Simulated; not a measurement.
**Si4NiPt3: from a guess to a relaxed structure**

The task: take a trial cell of Si4NiPt3 to zero force and stress.

Method: DFT PBE, scalar-relativistic, plane waves, PAW.

## 1. The structure to begin with

The structure is orthorhombic, space group Cmm2 (No. 35). Conventional cell: a = 6.572 Å, b = 7.108 Å, c = 5.100 Å, α = 90.00°, β = 90.00°, γ = 90.00°. Si (site symmetry 2) is surrounded by 4 Pt at 2.54 to 2.60 Å and 2 Ni at 2.60 Å. Si (site symmetry mm2) is surrounded by 6 Pt at 2.54 to 2.60 Å. Si (site symmetry mm2) has 2 Ni at 2.54 to 2.56 Å and 4 Pt at 2.60 Å in its first shell of neighbours. Around Ni (site symmetry mm2) lie 6 Si at 2.54 to 2.60 Å and 4 Pt at 2.90 Å. Around Pt (site symmetry 2) lie 6 Si at 2.54 to 2.60 Å and 2 Ni at 2.90 Å and 2 Pt at 2.90 Å. Around Pt (site symmetry mm2) lie 6 Si at 2.54 to 2.60 Å and 4 Pt at 2.90 Å.

Structure file:

```
Si Ni Pt
1.0
     3.28606   -3.55410    0.00000
     3.28606    3.55410    0.00000
     0.00000    0.00000    5.10045
Si Ni Pt
4 1 3
Direct
  0.00000 0.50000 0.84230
  0.50000 0.00000 0.84230
  0.00000 0.00000 0.15770
  0.50000 0.50000 0.15770
  0.50000 0.50000 0.65578
  0.00000 0.50000 0.34422
  0.50000 0.00000 0.34422
  0.00000 0.00000 0.65578
```

The start is an ordering of an alloy on its end members' structure types: elements ordered on the sites of the SiNi type, Ni/Pt on Ni (Cmm2, No. 35).

## 2. Probe: one point on a coarse mesh

File input.yaml:

```yaml
crystal:
  lattice:
    - [3.28605731, -3.55409956, 0.0]
    - [3.28605731, 3.55409956, 0.0]
    - [0.0, 0.0, 5.10044518]
  atoms:
    - { symbol: Si, position: [0.0, 0.5, 0.8423] }
    - { symbol: Si, position: [0.5, 0.0, 0.8423] }
    - { symbol: Si, position: [0.0, 0.0, 0.1577] }
    - { symbol: Si, position: [0.5, 0.5, 0.1577] }
    - { symbol: Ni, position: [0.5, 0.5, 0.65577999], spin: 2.0 }
    - { symbol: Pt, position: [0.0, 0.5, 0.34422001] }
    - { symbol: Pt, position: [0.5, 0.0, 0.34422001] }
    - { symbol: Pt, position: [0.0, 0.0, 0.65577999] }
basis:
  ecutwfc: 420
kpoints:
  mp_grid: { grid: [4, 4, 4] }
hamiltonian:
  xc: pbe
scf:
  occupations: { method: gaussian, width: 0.1 }
  lower_state_search: "off"
output:
  forces: true
  stress: true
  eigenvalues: true
  populations: true
magnetization:
  spin_polarized: true
```

Run with:

```
> dft run input.yaml --threads 4 --pin off --max-ram 8192MiB --backend cpu --events-out ev --progress --plain --runs-dir out
```

Standard output, shortened:

```text
[...]
SCF converged after 16 iterations
Magnetization: 0.0000 μB (44.0000 up, 44.0000 down)
Absolute magnetization: 0.0000 μB (∫|ρ↑−ρ↓|, with the PAW one-centre terms)
Spin contamination: 0.0000 ħ² per cell (⟨S²⟩ above its minimum at these occupations)
[...]
Free energy (F): -45955.670860 eV
[...]
E sigma→0 (E₀):  -45955.667481 eV
Entropy (-TS):   -0.006759 eV (-0.845 meV/atom)
Fermi energy:    16.171580 eV
[...]
--- Forces (eV/Å), atoms counted from 1 ---
  atom   1  Si     0.00000000     0.00000000    -0.42243283
  atom   2  Si     0.00000000     0.00000000    -0.42243283
  atom   3  Si     0.00000000     0.00000000     0.44345499
[...]
  atom   7  Pt    -0.00000000     0.00000000    -1.04343928
  atom   8  Pt     0.00000000     0.00000000     1.57457156
[...]
--- Stress (GPa, compression-positive) ---
       -4.953455       0.000000       0.000000
        0.000000      -9.872755       0.000000
        0.000000       0.000000     -15.891923
  P = ⅓ Tr σ = -10.2394 GPa (-102.394 kbar)
--- Band table (eV; the first three rows and the last of 42) ---
[...]
--- Löwdin populations: 8 sites ---
  site symbol       q [e]    m [muB]
     0     Si      4.1864    -0.0000
     1     Si      4.1864    -0.0000
     2     Si      4.1315    -0.0000
     3     Si      4.2057     0.0000
     4     Ni     17.4911     0.0000
     5     Pt     17.6650    -0.0000
     6     Pt     17.6650    -0.0000
     7     Pt     17.6378    -0.0000
  spilling = 0.009443 (of n_electrons = 88.000000)
```

It took 26 s on 4 threads of Intel Xeon at 2.50GHz (Skylake/Cascade Lake), shared host; peak memory 0.59 GiB.

Per atom:

```
atom  Löwdin electrons
 Si1              4.19
 Si2              4.19
 Si3              4.13
 Si4              4.21
 Ni5             17.49
 Pt6             17.66
 Pt7             17.66
 Pt8             17.64
```

The Löwdin counts miss 0.83 of the 88 electrons, which the atomic orbitals do not span, so they are no charges.

From the probe: pressure -10.2 GPa, largest force 1.57 eV/Å, gap on this mesh none (metal). A cheap, loose relaxation comes first.

## 3. Rough relaxation on the coarse mesh

input.yaml, as its differences from that of step 2:

```diff
@@ -30 +30,6 @@
   spin_polarized: true
+relax:
+  adjacent_minimum: "off"
+  f_tol: 0.04
+  max_steps: 70
+  cell: { stress_tol: 0.4 }
```

Run with:

```
> dft run input.yaml --threads 4 --pin off --max-ram 8192MiB --backend cpu --events-out ev --progress --plain --runs-dir out
```

Standard output:

```text
Warning: RAYON_NUM_THREADS=4 ignored (pool sized by the plan → 4); use --threads N
Engine: dft, x86_64-unknown-linux-gnu
Pseudopotentials: kind: paw
Pseudopotential: Si, paw, valence charge 4, recommended cutoff 420 eV (normal), Si.paw
Pseudopotential: Ni, paw, valence charge 18, recommended cutoff 420 eV (normal), Ni.paw
Pseudopotential: Pt, paw, valence charge 18, recommended cutoff 420 eV (normal), Pt.paw
Functional definition: PBE
  parameter kappa = 0.804
  parameter beta = 0.06672455060314922
  exchange = pbe_x(kappa = kappa, mu = beta*pi^2/3)
  correlation = pbe_c(beta = beta)
Crystal: 8 atoms, lattice volume = 119.136 Å³
Basis set: ecut = 420 eV, 2333 PW (Γ), exchange–correlation on 72×72×72 points (8 copies of the dense FFT grid, shifted against one another)
Bands: 54, of which v1, the nominal top of the filled ones, is band 44 counted from 1 (43 counted from 0)
Symmetry: 4 space group operations
Space group: Cmm2 (ITA 35), of the structure as read, at distance tolerance 4.9e-5 Å
Magnetic group: BNS 35.165 (UNI 263), of the structure as read, at distance tolerance 4.9e-5 Å
k-points: 21 of 64 (time reversal used)
Non-local potential: Si, projectors of the file, l = 0: 2, l = 1: 2, l = 2: 2
Non-local potential: Ni, projectors of the file, l = 0: 3, l = 1: 2, l = 2: 3, l = 3: 1
Non-local potential: Pt, projectors of the file, l = 0: 3, l = 1: 2, l = 2: 2, l = 3: 1
PAW form: soft (Blöchl's): semilocal exchange-correlation on the pseudo side does not see the compensation charge
PAW one-centre angular grid: Si, 110 points (default); XC on 64 Gauss nodes
PAW one-centre angular grid: Ni, 590 points (default); XC on 64 Gauss nodes
PAW one-centre angular grid: Pt, 590 points (default); XC on 64 Gauss nodes
Initial density: superposition of atomic densities (chi_scale 0.1, normalization cell)
Starting moments: Σ|m| = 2 μB on 1 of 8 sites
Initial wavefunctions: pseudopotential atomic-orbital guess
Functional: x = pbe(κ = 0.804, μ = 0.2195149727645171), c = pbe(β = 0.06672455060314922)
SCF iter   1: F=—  HF=-45959.566970 eV  |F-HF|=—  |Δ(HF+E_count)|=         —  Δρ=1.40e-1 (↑5.04e-2 ↓1.40e-1)  dr2=3.28e1  dr2_m=6.05e0  M=0.086 μB ∫|m|=0.379 μB  β_m=0.30  ethr=3.10e-3  ⟨swp⟩=6.7  Hψ=8435  notcnv=0
preconditioner: auto → Kerker (q_TF=auto, 2.594 Å⁻¹)  [metal: Δε(μ)=0.033 eV  Ē_g=7.533 eV  σ=0.100 eV  W_gap=0.18  n_scr=28 (ndim 8)  ℏωp=25.5 eV  f_vac=0.000  D(μ)=1.44/eV (n_scr^D=6)]
spin=Collinear: Kerker preconditioning applied to the charge; magnetization (m = ρ↑ − ρ↓) channel mixes plain (no charge-response kernel on spin).
SCF iter   2: F=—  HF=-45956.221548 eV  |F-HF|=—  |Δ(HF+E_count)|=    3.35e0  Δρ=9.04e-2 (↑9.04e-2 ↓3.14e-2)  dr2=5.38e0  dr2_m=3.11e0  M=0.193 μB ∫|m|=1.168 μB  β_m=0.30  ethr=3.10e-3  ⟨swp⟩=3.1  Hψ=5099  notcnv=0  defer=109
SCF iter   3: F=—  HF=-45955.624866 eV  |F-HF|=—  |Δ(HF+E_count)|=   5.97e-1  Δρ=9.16e-2 (↑4.53e-2 ↓9.16e-2)  dr2=4.82e0  dr2_m=4.81e0  M=0.076 μB ∫|m|=0.744 μB  β_m=0.30  ethr=3.10e-3  ⟨swp⟩=2.0  Hψ=4653  notcnv=0  defer=118
SCF iter   4: F=—  HF=-45955.120379 eV  |F-HF|=—  |Δ(HF+E_count)|=   5.04e-1  Δρ=6.18e-2 (↑6.18e-2 ↓5.48e-2)  dr2=2.77e-1  dr2_m=3.64e0  M=0.102 μB ∫|m|=1.096 μB  β_m=0.30  ethr=3.10e-3  ⟨swp⟩=2.1  Hψ=2901  notcnv=0  defer=113
SCF iter   5: F=—  HF=-45955.325644 eV  |F-HF|=—  |Δ(HF+E_count)|=   2.05e-1  Δρ=5.50e-2 (↑3.87e-2 ↓5.50e-2)  dr2=2.98e-1  dr2_m=2.39e0  M=0.067 μB ∫|m|=0.874 μB  β_m=0.30  ethr=3.15e-4  ⟨swp⟩=2.1  Hψ=4665  notcnv=0  defer=126
Mixer restart at iter 5: flushing history
spin-set hold released at iteration 5 (the charge has settled, or the pull on large starting moments outlasts its swing): the magnetisation degrees of freedom join the quasi-Newton model from the next iteration; the mixer history was flushed
SCF iter   6: F=—  HF=-45955.453158 eV  |F-HF|=—  |Δ(HF+E_count)|=   1.28e-1  Δρ=4.34e-2 (↑4.34e-2 ↓2.45e-2)  dr2=3.27e-1  dr2_m=1.25e0  M=0.060 μB ∫|m|=0.858 μB  β_m=0.56  ethr=3.15e-4  ⟨swp⟩=2.0  Hψ=4206  notcnv=0  defer=126
SCF iter   7: F=—  HF=-45955.798847 eV  |F-HF|=—  |Δ(HF+E_count)|=   3.46e-1  Δρ=5.25e-2 (↑3.11e-3 ↓5.25e-2)  dr2=2.59e0  dr2_m=7.49e-1  M=0.049 μB ∫|m|=0.414 μB  β_m=0.72  ethr=3.15e-4  ⟨swp⟩=2.1  Hψ=4707  notcnv=0  defer=129
SCF iter   8: F=—  HF=-45955.670087 eV  |F-HF|=—  |Δ(HF+E_count)|=   1.29e-1  Δρ=8.94e-3 (↑9.61e-4 ↓8.94e-3)  dr2=8.53e-2  dr2_m=2.27e-2  M=0.005 μB ∫|m|=0.152 μB  β_m=0.75  ethr=3.15e-4  ⟨swp⟩=2.3  Hψ=4431  notcnv=0  defer=124
SCF iter   9: F=—  HF=-45955.670944 eV  |F-HF|=—  |Δ(HF+E_count)|=   8.57e-4  Δρ=3.63e-3 (↑8.51e-4 ↓3.63e-3)  dr2=2.03e-2  dr2_m=2.47e-3  M=0.000 μB ∫|m|=0.066 μB  β_m=0.77  ethr=9.69e-5  ⟨swp⟩=1.4  Hψ=2463  notcnv=0  defer=123
SCF iter  10: F=—  HF=-45955.670888 eV  |F-HF|=—  |Δ(HF+E_count)|=   5.62e-5  Δρ=9.95e-4 (↑9.95e-4 ↓6.14e-4)  dr2=2.46e-3  dr2_m=5.63e-5  M=-0.000 μB ∫|m|=0.016 μB  β_m=0.89  ethr=2.30e-5  ⟨swp⟩=1.8  Hψ=2358  notcnv=0  defer=123
SCF iter  11: F=—  HF=-45955.670899 eV  |F-HF|=—  |Δ(HF+E_count)|=   1.17e-5  Δρ=4.91e-4 (↑4.90e-4 ↓4.91e-4)  dr2=8.76e-4  dr2_m=2.79e-6  M=-0.000 μB ∫|m|=0.004 μB  β_m=0.79  ethr=2.79e-6  ⟨swp⟩=1.1  Hψ=2151  notcnv=0  defer=123
SCF iter  12: F=—  HF=-45955.670833 eV  |F-HF|=—  |Δ(HF+E_count)|=   6.66e-5  Δρ=1.78e-4 (↑1.78e-4 ↓2.58e-5)  dr2=2.72e-5  dr2_m=9.99e-6  M=-0.000 μB ∫|m|=0.002 μB  β_m=0.89  ethr=9.96e-7  ⟨swp⟩=2.0  Hψ=2405  notcnv=0  defer=123
SCF iter  13: F=—  HF=-45955.670860 eV  |F-HF|=—  |Δ(HF+E_count)|=   2.72e-5  Δρ=3.32e-5 (↑3.32e-5 ↓1.59e-5)  dr2=2.25e-6  dr2_m=1.68e-7  M=-0.000 μB ∫|m|=0.001 μB  β_m=0.95  ethr=3.10e-8  ⟨swp⟩=1.5  Hψ=2319  notcnv=0  defer=123
iter 14 did not close the SCF: its close was put off for a magnetic moment that had not settled (scf_convergence_deferred on its scf_iter line)
SCF iter  14: F=-45955.670860 eV  HF=-45955.670860 eV  |F-HF|=3.51e-8  |Δ(HF+E_count)|=   7.45e-8  Δρ=3.45e-6 (↑3.45e-6 ↓2.80e-6)  dr2=4.79e-8  dr2_m=3.79e-9  M=-0.000 μB ∫|m|=0.000 μB  β_m=0.85  ethr=1.14e-10  ⟨swp⟩=9.2  Hψ=10125  notcnv=0
iter 15 did not close the SCF: its close was put off for a magnetic moment that had not settled (scf_convergence_deferred on its scf_iter line)
SCF iter  15: F=-45955.670860 eV  HF=-45955.670860 eV  |F-HF|=1.51e-9  |Δ(HF+E_count)|=   1.62e-9  Δρ=1.02e-6 (↑1.02e-6 ↓9.33e-7)  dr2=2.76e-9  dr2_m=6.70e-10  M=0.000 μB ∫|m|=0.000 μB  β_m=0.88  ethr=5.44e-11  ⟨swp⟩=2.0  Hψ=6684  notcnv=0
SCF iter  16: F=-45955.670860 eV  HF=-45955.670860 eV  |F-HF|=8.00e-11  |Δ(HF+E_count)|=  4.95e-10  Δρ=2.49e-7 (↑2.49e-7 ↓1.82e-7)  dr2=1.66e-10  dr2_m=3.00e-11  M=0.000 μB ∫|m|=0.000 μB  ethr=3.14e-12  ⟨swp⟩=1.2  Hψ=5764  notcnv=0
WARN: the starting moments were not kept: the SCF closed with an absolute magnetisation of 8.0e-6 μB, where they sum to 2 μB in size (1 site). That is at most 0.1 of that sum. Measured as dr2_m measures the in/out step, that magnetisation stands 6.4e-12 eV from none, at or under the dr2_threshold of 1.0e-7 eV: it is no larger than a step whose dr2_m would equal this threshold. The system may hold no moment; this SCF shows only that its start led to no more than that. To try another start: raise the starting moments (crystal.atoms[].spin, magnetization.per_species, magnetization.initial_magnetization, or on a non-collinear deck that types none of these the spinor_matrix: blocks that start its atoms; where the total moment is fixed, keep their sum and leave initial_magnetization as it is; typed ones take the place of any that the run laid by itself, positive ones on a crystal's lanthanoids without a Hubbard term where scf.initial_density.shell_occupations: [] is typed) or, if the notice of its spin-set hold's release reads "site moments contracting" or "site moments show no strong build", lengthen the hold (scf.mixing.spin_hold: { on: { confirm: 4 } }). Each may lead to a state that holds a moment. A second SCF, from the converged charge density, with the starting moments and any scf.initial_density.shell_occupations laid on it anew, would have followed, and was not run: the deck does not ask for one (magnetization.retry_lost_moments is false, the default). To let it run, set magnetization.retry_lost_moments: true and run the deck again, where that key's refused combinations let it; where memory then withholds it, that run's warning says so.
SCF 1 converged in 16 iterations: F = -45955.670860 eV  dr2 = 1.66e-10
relax step   1: F+E_penalty+E_count = -45955.67086008 eV  Δ(F+E_penalty+E_count) = +0.000e0 eV  max|allowed force component| = 1.575e0 eV/Å  Δτ_max = 0.0000 Å  P = -10.239 GPa  Ω = 119.136 Å³  (16 SCF iters, dr2 threshold 1.00e-7 eV, accepted)
[... 22 lines left out ...]
relax step   2: F+E_penalty+E_count = -45956.23640881 eV  Δ(F+E_penalty+E_count) = -5.655e-1 eV  max|allowed force component| = 6.050e-1 eV/Å  Δτ_max = 0.1594 Å  P = +1.875 GPa  Ω = 112.540 Å³  energy of the carried Pulay correction = +2.022e-3 eV  (10 SCF iters, dr2 threshold 8.00e-7 eV, accepted)
[... 17 lines left out ...]
relax step   3: F+E_penalty+E_count = -45956.27702051 eV  Δ(F+E_penalty+E_count) = -4.061e-2 eV  max|allowed force component| = 3.218e-1 eV/Å  Δτ_max = 0.0388 Å  P = -0.063 GPa  Ω = 113.117 Å³  energy of the carried Pulay correction = +1.840e-3 eV  (9 SCF iters, dr2 threshold 8.00e-7 eV, accepted)
[... 17 lines left out ...]
relax step   4: F+E_penalty+E_count = -45956.28640841 eV  Δ(F+E_penalty+E_count) = -9.388e-3 eV  max|allowed force component| = 4.641e-2 eV/Å  Δτ_max = 0.0347 Å  P = -0.153 GPa  Ω = 113.188 Å³  energy of the carried Pulay correction = +1.818e-3 eV  (9 SCF iters, dr2 threshold 8.00e-7 eV, accepted)
[... 14 lines left out ...]
relax step   5: F+E_penalty+E_count = -45956.28674176 eV  Δ(F+E_penalty+E_count) = -3.333e-4 eV  max|allowed force component| = 9.421e-3 eV/Å  Δτ_max = 0.0036 Å  P = -0.043 GPa  Ω = 113.071 Å³  energy of the carried Pulay correction = +1.855e-3 eV  (8 SCF iters, dr2 threshold 1.35e-7 eV, accepted)
[... 13 lines left out ...]
relax step   6: F+E_penalty+E_count = -45956.28489834 eV  Δ(F+E_penalty+E_count) = +1.843e-3 eV  max|allowed force component| = 9.663e-3 eV/Å  Δτ_max = 0.0000 Å  P = -0.037 GPa  Ω = 113.071 Å³  stress off target by 5.82e-2 GPa  SCF on the basis re-selected at this cell (its energy is not comparable with the rows above)  (6 SCF iters)
basis re-selected at this cell: Δ(F+E_penalty+E_count) = +1.843e-3 eV, ΔP = +0.006 GPa vs the last step (what re-selecting the basis moved, of the pressure what is left beyond the Pulay correction that the steps carried, after the strain that the cell walked since its last selection, with what the two solves' SCF thresholds leave and, on support functions, any second-order correction that the steps lacked; it is no measure of the basis error at this ecutwfc). The dense FFT grid was sized anew with the basis: this SCF ran on 32×32×36 points, the steps before it on 36×36×36, so part of this shift can come from that change (see relax.cell in the input reference). This SCF's stress stands 5.82e-2 GPa from its target on what of the cell is left free (relax.cell.stress_tol is 4.00e-1 GPa) and its largest allowed force component is 9.66e-3 eV/Å (relax.f_tol is 4.00e-2 eV/Å): within both
SCF converged after 6 iterations
Magnetization: 0.0000 μB (44.0000 up, 44.0000 down)
Absolute magnetization: 0.0000 μB (∫|ρ↑−ρ↓|, with the PAW one-centre terms)
Spin contamination: 0.0000 ħ² per cell (⟨S²⟩ above its minimum at these occupations)
Per-site moments (μB) at R_I (Å): [(-9.90582375766656e-9, 1.0080485915354465), (-9.905824203764955e-9, 1.0080485915354465), (-8.283714934584318e-10, 0.9977152462383359), (-1.1093359175367575e-9, 0.9594024134983133), (1.1736419167450202e-7, 0.9594024134983133), (-4.9175868554516285e-9, 1.0080485915354465), (-4.917586525171922e-9, 1.0080485915354465), (-1.734572030195652e-8, 0.9977152462383359)]
Free energy (F): -45956.284898 eV
Harris-Foulkes:  -45956.284898 eV  (|F-HF|=1.57e-9)
Internal energy: -45956.280822 eV  (E = F + TS)
E sigma→0 (E₀):  -45956.282860 eV
Entropy (-TS):   -0.004076 eV (-0.510 meV/atom)
Fermi energy:    17.305631 eV
--- Per-component energies (eV) ---
  E_band       = -924.567716
  E_kinetic    = 2372.049187
  E_local      = -10949.481105  (includes V_loc(G=0)·N_el)
  E_nonlocal   = 1331.772800
  E_hartree    = 4472.032560
  E_xc         = -1098.542802
  E_vxc        = -1215.434004  (∫ρ·V_xc dr)
  E_paw        = -32045.332256  (= ΣΔE_a)
  E_vpaw       = -1407.536607  (= ΣTr[D̂ρ^β])
  E_aug_tail   = 0.001095  (compensation charges beyond the density's cutoff)
  E_ewald      = -10038.780301
  E_smearing   = -0.004076  (= −TS)
  E_closure    = -0.000000  (closes the sum)
  Σ components = -45956.284898   (vs F -45956.284898, Δ=0.00e0)
--- Forces (eV/Å), atoms counted from 1 ---
  atom   1  Si     0.00000000    -0.00000000     0.00440258
  atom   2  Si     0.00000000     0.00000000     0.00440258
  atom   3  Si     0.00000000     0.00000000    -0.00193207
  atom   4  Si     0.00000000     0.00000000     0.00966105
  atom   5  Ni     0.00000000     0.00000000     0.00226082
  atom   6  Pt     0.00000000     0.00000000    -0.00755277
  atom   7  Pt     0.00000000     0.00000000    -0.00755277
  atom   8  Pt     0.00000000     0.00000000    -0.00370842
  max |Σ_I F_I| component: 1.90e-5 eV/Å
--- Stress (GPa, compression-positive) ---
       -0.031383       0.000000       0.000000
        0.000000      -0.058249       0.000000
        0.000000       0.000000      -0.021295
  P = ⅓ Tr σ = -0.0370 GPa (-0.370 kbar)
--- Band table (eV; the first three rows and the last of 42) ---
  k-point 0 ↑: bands = ["-86.4620", "-82.4965", "-82.3431", "-82.3423", "-46.9491", "-46.8347", "-46.8300", "-36.8475", "-36.7102", "-36.7023", "-36.6997", "-36.6989", "-36.5535", "-36.5529", "-36.5077", "-36.5035", "3.7402", "7.3094", "7.6132", "8.1620", "10.2999", "10.3034", "10.5790", "11.2356", "12.0997", "12.1427", "12.4387", "12.4721", "12.6151", "13.0308", "13.0913", "13.1086", "13.1692", "13.4104", "14.0121", "14.4993", "14.5305", "14.6313", "14.6548", "14.7131", "14.9564", "15.2969", "15.3356", "16.2922", "16.4704", "18.3360", "18.9279", "19.0544", "19.0603", "19.2381", "19.3090", "19.6088", "21.5655", "21.6706"]
[... 3 lines left out ...]
--- Relaxed structure (5 steps of the walk, 5 accepted, 1 SCFs on fresh bases) ---
  F+E_penalty+E_count = -45956.28489834 eV   max|allowed force component| = 9.663e-3 eV/Å   (the final SCF, on the basis selected at the relaxed cell)
  cell:  # Å, volume = 113.0714 Å³
    - [3.365788817327784, -3.3984770922986027, 0.0]
    - [3.365788817327784, 3.3984770922986027, 0.0]
    - [0.0, 0.0, 4.942555306494889]
  atoms:
    - { symbol: Si, position: [2.7755575615628914e-17, 0.5, 0.835816818319426] }
    - { symbol: Si, position: [0.5, 2.7755575615628914e-17, 0.835816818319426] }
    - { symbol: Si, position: [0.0, 0.0, 0.1695841430341285] }
    - { symbol: Si, position: [0.5, 0.5, 0.14431797523899967] }
    - { symbol: Ni, position: [0.5, 0.5, 0.6737468053692611] }
    - { symbol: Pt, position: [2.7755575615628914e-17, 0.5, 0.33024814174574674] }
    - { symbol: Pt, position: [0.5, 2.7755575615628914e-17, 0.33024814174574674] }
    - { symbol: Pt, position: [0.0, 0.0, 0.6802211562272652] }
--- Löwdin populations: 8 sites ---
  site symbol       q [e]    m [muB]
     0     Si      4.1946    -0.0000
     1     Si      4.1946    -0.0000
     2     Si      4.1378    -0.0000
     3     Si      4.2077    -0.0000
     4     Ni     17.5016     0.0000
     5     Pt     17.6531    -0.0000
     6     Pt     17.6531    -0.0000
     7     Pt     17.6191    -0.0000
  spilling = 0.009527 (of n_electrons = 88.000000)
```

Wall time 1.8 min (4 threads of Intel Xeon at 2.50GHz (Skylake/Cascade Lake), shared host); peak memory 0.63 GiB.

Step by step:

```
step  E - E(step 1) (eV/cell)  largest force component (eV/Å)  pressure (GPa)  volume (Å³)
   1                   0.0000                          1.5746          -10.24       119.14
   2                  -0.5655                          0.6050            1.88       112.54
   3                  -0.6062                          0.3218           -0.06       113.12
   4                  -0.6155                          0.0464           -0.15       113.19
   5                  -0.6159                          0.0094           -0.04       113.07
   6                  -0.6140                          0.0097           -0.04       113.07
```

Step 1 is the start. Step 6 repeats the geometry before it on a plane-wave basis chosen anew for that cell, so its energy need not be comparable with the rows above.

Lengths and angles in the start's conventional setting:

|  | before | after | change |
| --- | --- | --- | --- |
| a (Å) | 6.572 | 6.732 | +2.4 % |
| b (Å) | 7.108 | 6.797 | -4.4 % |
| c (Å) | 5.100 | 4.943 | -3.1 % |
| volume (Å³/atom) | 14.89 | 14.13 | -5.1 % |
| shortest distance (Å) | 2.540 | 2.326 | -8.4 % |
| space group (0.01 Å) | Cmm2 | Cmm2 | same |

The run keeps the 4 symmetry operations of the start, so it could not have lowered the symmetry.

Per atom:

```
atom  Löwdin electrons
 Si1              4.19
 Si2              4.19
 Si3              4.14
 Si4              4.21
 Ni5             17.50
 Pt6             17.65
 Pt7             17.65
 Pt8             17.62
```

The Löwdin counts miss 0.84 of the 88 electrons, which the atomic orbitals do not span, so they are no charges.

(Continued in part 2 of 3.)
